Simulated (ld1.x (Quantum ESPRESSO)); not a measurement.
**How the radius of the model core shapes a TM potential for Zn**

One potential is built and tested. Then the radius of the model core is changed, to learn what it costs or gains.

Method: ld1.x (Quantum ESPRESSO) 7.5, PBE, scalar-relativistic.

## 1. Settings

The settings as typed:

```
element                 : zinc (Zn, Z = 30)
type                    : norm-conserving Troullier–Martins (Kleinman–Bylander form)
frozen core             : [Ar]
valence charge          : 12
reference configuration : 3d10 4s2 4p0
partial waves           : 4p (bound, empty): rc 2.95 bohr; 3d (bound): rc 1.10 bohr; 4s (bound): rc 2.05 bohr
local potential         : the s channel
core correction         : not asked for
```

The nodes and maxima of the atom's own shells, from an earlier all-electron run, set the scale for the radii.

All-electron outer shells of the reference configuration (PBE, scalar-relativistic, ld1.x):

```tsv
shell	level (eV)	outermost node (bohr)	outermost maximum (bohr)
3s	-129.23	0.28	0.59
3p	-83.40	0.25	0.59
3d	-10.14	–	0.57
4s	-5.98	0.85	2.09
4p	-1.12	0.92	3.08
```

## 2. Generation of the first potential

Zn.in

```
 &input
   title='Zn', zed=30., rel=1, dft='PBE', iswitch=3,
   config='[Ar] 3d10 4s2 4p0',
   nld=3, rlderiv=3.20, eminld=-3.0, emaxld=5.0, deld=0.02
 /
 &inputp
   pseudotype=2, tm=.true., lloc=0,
   nlcc=.false.,
   file_pseudopw='Zn.UPF', file_wfcaegen='ae.wfc', file_wfcncgen='nc.wfc', file_beta='beta', file_chi='chi'
 /
3
4P  2  1   0.00   0.00  2.95  2.95  0.0
3D  3  2  10.00   0.00  1.10  1.10  0.0
4S  1  0   2.00   0.00  2.05  2.05  0.0
 &test
   configts(1)='3d10 4s2 4p0'
 /
```

Command:

```sh
$ ld1.x < Zn.in > Zn.out
```

What the program wrote to Zn.out (without the banner and most projector matrices):

```text
     Program LD1 v.7.5
     --------------------------- All-electron run ----------------------------

     Zn
     scalar relativistic calculation

     atomic number is 30.00
     dft =PBE   lsd =0 sic =0 latt =0  beta=0.20 tr2=1.0E-14
     Exchange-correlation= PBE
                           (   1   4   3   4   0   0   0)
     mesh =1201 r(mesh) =  99.36527 a.u. xmin = -7.00 dx = 0.01250
     1 Ry =  13.60569312 eV, c = 137.03599908

     n l     nl                  e(Ry)          e(Ha)          e(eV)
     1 0     1S 1( 2.00)      -700.1289      -350.0645     -9525.7391
     2 0     2S 1( 2.00)       -85.1358       -42.5679     -1158.3320
     2 1     2P 1( 6.00)       -73.7947       -36.8974     -1004.0284
     3 0     3S 1( 2.00)        -9.4984        -4.7492      -129.2320
     3 1     3P 1( 6.00)        -6.1299        -3.0650       -83.4022
     3 2     3D 1(10.00)        -0.7453        -0.3726       -10.1401
     4 0     4S 1( 2.00)        -0.4394        -0.2197        -5.9784
     4 1     4P 1( 0.00)        -0.0820        -0.0410        -1.1157

     final scf error:  2.0E-15 reached in  27 iterations

     Etot =   -3592.040867 Ry,   -1796.020433 Ha,  -48872.205716 eV

     Ekin =    3649.231452 Ry,    1824.615726 Ha,   49650.323265 eV
     Encl =   -8655.752198 Ry,   -4327.876099 Ha, -117767.508157 eV
     Eh   =    1557.506062 Ry,     778.753031 Ha,   21190.949512 eV
     Exc  =    -143.026182 Ry,     -71.513091 Ha,   -1945.970336 eV

     normalization and overlap integrals

     s(1S/1S) =  1.000000  <r> =   0.0503  <r2> =    0.0034  r(max) =   0.0329
     s(2S/2S) =  1.000000  <r> =   0.2262  <r2> =    0.0604  r(max) =   0.1894
     s(2P/2P) =  1.000000  <r> =   0.1983  <r2> =    0.0482  r(max) =   0.1513
     s(3S/3S) =  1.000000  <r> =   0.6810  <r2> =    0.5360  r(max) =   0.5908
     s(3P/3P) =  1.000000  <r> =   0.7133  <r2> =    0.6015  r(max) =   0.5908
     s(3D/3D) =  1.000000  <r> =   0.9115  <r2> =    1.1324  r(max) =   0.5691
     s(4S/4S) =  1.000000  <r> =   2.6547  <r2> =    8.2934  r(max) =   2.0882
     s(4P/4P) =  1.000000  <r> =   4.3426  <r2> =   23.2889  r(max) =   3.0765

     ------------------------ End of All-electron run ------------------------

     --------------------- Generating NC pseudopotential ---------------------

      Generating local pot.: lloc=0, matching radius rcloc =   2.0500

      Wfc   4P  rcut= 2.926  Using Troullier-Martins method

      Wfc   3D  rcut= 1.104  Using Troullier-Martins method

     ------------------- End of pseudopotential generation -------------------

     [... the all-electron block is printed once more ...]


     Computing logarithmic derivative in   3.21418
     Computing logarithmic derivative in   3.21418
     Computing the partial wave expansion
       no projector for channel:   0
     R is outside the sphere for l=    1 j= 0.00
     R is outside the sphere for l=    2 j= 0.00

     ---------------------- Testing the pseudopotential ----------------------

     Zn
     scalar relativistic calculation

     atomic number is 30.00   valence charge is 12.00
     dft =PBE   lsd =0 sic =0 latt =0  beta=0.20 tr2=1.0E-14
     mesh =1201 r(mesh) =  99.36527 xmin = -7.00 dx = 0.01250

     n l     nl             e AE (Ry)        e PS (Ry)    De AE-PS (Ry)
     3 2     3D   1(10.00)       -0.74529       -0.74530        0.00001
     1 0     4S   1( 2.00)       -0.43941       -0.43941        0.00000
     2 1     4P   1( 0.00)       -0.08200       -0.08200        0.00000

     eps = 4.7E-15  iter = 24

     Etot =   -3592.040867 Ry,   -1796.020433 Ha,  -48872.205716 eV
     Etotps =  -123.127889 Ry,     -61.563945 Ha,   -1675.240274 eV

     Ekin =     182.776596 Ry,      91.388298 Ha,    2486.802276 eV
     Encl =    -201.039818 Ry,    -100.519909 Ha,   -2735.286067 eV
     Ehrt =     120.193603 Ry,      60.096802 Ha,    1635.317283 eV
     Ecxc =     -18.173884 Ry,      -9.086942 Ha,    -247.268295 eV
     Epseu=    -206.884386 Ry,    -103.442193 Ha,   -2814.805471 eV

     ---------------------- End of pseudopotential test ----------------------
```

Run time: 2.4 s. Hardware: 1 thread, shared host. (Generation and the later configuration tests together.)

Partial waves on a coarse radial grid (AE all-electron, PS pseudo):

| r (bohr) | 4s AE | 4s PS | 4p AE | 4p PS |
| --- | --- | --- | --- | --- |
| 0.148 | 0.1677 | 0.0244 | 0.0846 | 0.0033 |
| 0.295 | -0.0523 | 0.0508 | -0.0523 | 0.0131 |
| 0.443 | -0.2578 | 0.0819 | -0.1473 | 0.0293 |
| 0.590 | -0.2524 | 0.1201 | -0.1488 | 0.0512 |
| 0.738 | -0.1226 | 0.1682 | -0.0948 | 0.0787 |
| 0.885 | 0.0449 | 0.2276 | -0.0196 | 0.1107 |
| 1.033 | 0.2075 | 0.2991 | 0.0595 | 0.1468 |
| 1.180 | 0.3451 | 0.3785 | 0.1333 | 0.1854 |
| 1.328 | 0.4548 | 0.4601 | 0.1996 | 0.2260 |
| 1.475 | 0.5362 | 0.5335 | 0.2567 | 0.2666 |
| 1.623 | 0.5940 | 0.5918 | 0.3058 | 0.3064 |
| 1.770 | 0.6311 | 0.6306 | 0.3468 | 0.3434 |
| 1.918 | 0.6520 | 0.6519 | 0.3811 | 0.3770 |
| 2.065 | 0.6594 | 0.6594 | 0.4090 | 0.4058 |
| 2.213 | 0.6563 | 0.6563 | 0.4316 | 0.4297 |
| 2.360 | 0.6452 | 0.6452 | 0.4492 | 0.4484 |
| 2.508 | 0.6277 | 0.6277 | 0.4626 | 0.4623 |
| 2.655 | 0.6058 | 0.6058 | 0.4721 | 0.4721 |
| 2.802 | 0.5806 | 0.5806 | 0.4784 | 0.4784 |
| 2.950 | 0.5530 | 0.5530 | 0.4818 | 0.4818 |
| 3.098 | 0.5241 | 0.5241 | 0.4827 | 0.4827 |
| 3.245 | 0.4948 | 0.4948 | 0.4815 | 0.4815 |
| 3.393 | 0.4652 | 0.4652 | 0.4785 | 0.4785 |
| 3.540 | 0.4362 | 0.4362 | 0.4740 | 0.4740 |
| 3.688 | 0.4077 | 0.4077 | 0.4682 | 0.4682 |
| 3.835 | 0.3804 | 0.3804 | 0.4614 | 0.4614 |

## 3. Testing the new file in other configurations

Zn.test.in

```
 &input
   title='Zn', zed=30., rel=1, dft='PBE', iswitch=2,
   config='[Ar] 3d10 4s2 4p0'
 /
 &test
   file_pseudo='Zn.UPF', nconf=8,
   configts(1)='3d10 4s2 4p0',
   configts(2)='3d10 4s1 4p0',
   configts(3)='3d10 4s0 4p0',
   configts(4)='3d9 4s0 4p0',
   configts(5)='3d10 4s1 4p1',
   configts(6)='3d10 4s1.5 4p0',
   configts(7)='3d8 4s0 4p0',
   configts(8)='3d9 4s2 4p1'
 /
```

Command:

```sh
$ ld1.x < Zn.test.in > Zn.test.out
```

Zn.test.out, the pseudopotential blocks, each with the warnings that came before it:

```text
     ---------------------- Testing the pseudopotential ----------------------

     Zn
     scalar relativistic calculation

     atomic number is 30.00   valence charge is 12.00
     dft =PBE   lsd =0 sic =0 latt =0  beta=0.20 tr2=1.0E-14
     mesh =1201 r(mesh) =  99.36527 xmin = -7.00 dx = 0.01250

     n l     nl             e AE (Ry)        e PS (Ry)    De AE-PS (Ry)
     3 2     3D   1(10.00)       -0.74529       -0.74530        0.00001
     1 0     4S   1( 2.00)       -0.43941       -0.43941        0.00000
     2 1     4P   1( 0.00)       -0.08200       -0.08200        0.00000

     eps = 1.2E-15  iter = 22

     Etot =   -3592.040867 Ry,   -1796.020433 Ha,  -48872.205716 eV
     Etotps =  -123.127889 Ry,     -61.563945 Ha,   -1675.240274 eV

     Ekin =     182.776596 Ry,      91.388298 Ha,    2486.802275 eV
     Encl =    -201.039818 Ry,    -100.519909 Ha,   -2735.286066 eV
     Ehrt =     120.193603 Ry,      60.096802 Ha,    1635.317282 eV
     Ecxc =     -18.173884 Ry,      -9.086942 Ha,    -247.268295 eV
     Epseu=    -206.884386 Ry,    -103.442193 Ha,   -2814.805469 eV

     ---------------------- End of pseudopotential test ----------------------

     ---------------------- Testing the pseudopotential ----------------------

     Zn
     [...]
     n l     nl             e AE (Ry)        e PS (Ry)    De AE-PS (Ry)
     3 2     3D   1(10.00)       -1.45234       -1.44635       -0.00599  !
     1 0     4S   1( 1.00)       -1.02881       -1.02817       -0.00063
     2 1     4P   1( 0.00)       -0.57164       -0.57163       -0.00001

     eps = 5.1E-15  iter = 18

     Etot =   -3591.314101 Ry,   -1795.657050 Ha,  -48862.317563 eV
     Etotps =  -122.401227 Ry,     -61.200614 Ha,   -1665.353538 eV
     dEtot_ae =       0.726766 Ry
     dEtot_ps =       0.726662 Ry,   Delta E=       0.000104 Ry

     [...]
     ---------------------- End of pseudopotential test ----------------------

     ---------------------- Testing the pseudopotential ----------------------

     Zn
     [...]
     n l     nl             e AE (Ry)        e PS (Ry)    De AE-PS (Ry)
     3 2     3D   1(10.00)       -2.26787       -2.25318       -0.01469  !
     1 0     4S   1( 0.00)       -1.69262       -1.68819       -0.00442
     2 1     4P   1( 0.00)       -1.15083       -1.14895       -0.00188

     eps = 1.1E-15  iter =  7

     Etot =   -3589.958585 Ry,   -1794.979293 Ha,  -48843.874834 eV
     Etotps =  -121.047776 Ry,     -60.523888 Ha,   -1646.938893 eV
     dEtot_ae =       2.082281 Ry
     dEtot_ps =       2.080113 Ry,   Delta E=       0.002168 Ry

     [...]
     ---------------------- End of pseudopotential test ----------------------

     ---------------------- Testing the pseudopotential ----------------------

     Zn
     [...]
     n l     nl             e AE (Ry)        e PS (Ry)    De AE-PS (Ry)
     3 2     3D   1( 9.00)       -3.72772       -3.78656        0.05885  !
     1 0     4S   1( 0.00)       -2.61361       -2.60519       -0.00842  !
     2 1     4P   1( 0.00)       -1.95828       -1.94756       -0.01072  !

     eps = 7.7E-15  iter =  7

     Etot =   -3586.979404 Ry,   -1793.489702 Ha,  -48803.341013 eV
     Etotps =  -118.050011 Ry,     -59.025006 Ha,   -1606.152223 eV
     dEtot_ae =       5.061462 Ry
     dEtot_ps =       5.077878 Ry,   Delta E=      -0.016416 Ry

     [...]
     ---------------------- End of pseudopotential test ----------------------

     ---------------------- Testing the pseudopotential ----------------------

     Zn
     [...]
     n l     nl             e AE (Ry)        e PS (Ry)    De AE-PS (Ry)
     3 2     3D   1(10.00)       -0.90727       -0.90457       -0.00270
     1 0     4S   1( 1.00)       -0.54398       -0.54354       -0.00044
     2 1     4P   1( 1.00)       -0.15440       -0.15444        0.00004

     eps = 8.9E-15  iter = 26

     Etot =   -3591.667036 Ry,   -1795.833518 Ha,  -48867.119490 eV
     Etotps =  -122.754231 Ry,     -61.377116 Ha,   -1670.156400 eV
     dEtot_ae =       0.373831 Ry
     dEtot_ps =       0.373658 Ry,   Delta E=       0.000173 Ry

     [...]
     ---------------------- End of pseudopotential test ----------------------

     BEWARE! Errors in PS-KS equations
     ---------------------- Testing the pseudopotential ----------------------

     Zn
     [...]
     n l     nl             e AE (Ry)        e PS (Ry)    De AE-PS (Ry)
     3 2     3D   1(10.00)       -1.08333       -1.08068       -0.00265
     1 0     4S   1( 1.50)       -0.72323       -0.72312       -0.00011
     2 1     4P   1( 0.00)       -0.31180       -0.31187        0.00007

     eps = 1.7E-15  iter = 20

     Etot =   -3591.751244 Ry,   -1795.875622 Ha,  -48868.265197 eV
     Etotps =  -122.838254 Ry,     -61.419127 Ha,   -1671.299591 eV
     dEtot_ae =       0.289623 Ry
     dEtot_ps =       0.289635 Ry,   Delta E=      -0.000012 Ry

     [...]
     ---------------------- End of pseudopotential test ----------------------

     Warning: n=3, l=2 expected 0 nodes, found 1
     ---------------------- Testing the pseudopotential ----------------------

     Zn
     [...]
     n l     nl             e AE (Ry)        e PS (Ry)    De AE-PS (Ry)
     3 2     3D   1( 8.00)       -5.39104       -5.55507        0.16403  !
     1 0     4S   1( 0.00)       -3.64200       -3.64613        0.00413
     2 1     4P   1( 0.00)       -2.88474       -2.86448       -0.02025  !

     eps = 6.9E-15  iter =  8

     Etot =   -3582.436132 Ry,   -1791.218066 Ha,  -48741.526649 eV
     Etotps =  -113.396323 Ry,     -56.698161 Ha,   -1542.835566 eV
     dEtot_ae =       9.604734 Ry
     dEtot_ps =       9.731566 Ry,   Delta E=      -0.126832 Ry

     [...]
     ---------------------- End of pseudopotential test ----------------------

     ---------------------- Testing the pseudopotential ----------------------

     Zn
     [...]
     n l     nl             e AE (Ry)        e PS (Ry)    De AE-PS (Ry)
     3 2     3D   1( 9.00)       -1.33743       -1.40304        0.06561  !
     1 0     4S   1( 2.00)       -0.63629       -0.63420       -0.00209
     2 1     4P   1( 1.00)       -0.19071       -0.18896       -0.00175

     eps = 9.4E-16  iter = 20

     Etot =   -3591.140966 Ry,   -1795.570483 Ha,  -48859.961944 eV
     Etotps =  -122.197704 Ry,     -61.098852 Ha,   -1662.584466 eV
     dEtot_ae =       0.899901 Ry
     dEtot_ps =       0.930185 Ry,   Delta E=      -0.030284 Ry

     [...]
     ---------------------- End of pseudopotential test ----------------------
```


Excitation and ionisation energies from 3d10 4s2 4p0, with the error of the potential. A star marks tests that logged a warning. The frozen-core shift comes from a second all-electron run, not shown, with the core orbitals held at their reference shape; it is that run's ΔE less the relaxed one.

| valence configuration | charge | ΔE all-electron (eV) | error AE − PS (meV) | frozen-core shift (meV) |
| --- | --- | --- | --- | --- |
| 3d10 4s1 4p0 | +1 | 9.888 | +1.4 | +2.5 |
| 3d10 4s0 4p0 | +2 | 28.331 | +29 | +9.7 |
| 3d9 4s0 4p0 | +3 | 68.865 | -223 | +161 |
| 3d10 4s1 4p1 | 0 | 5.086 | +2.4 | +1.1 |
| 3d8 4s0 4p0 * | +4 | 130.679 | -1726 | +962 |
| 3d9 4s2 4p1 | 0 | 12.244 | -412 | +119 |

(Part 1 of 2 ends here.)
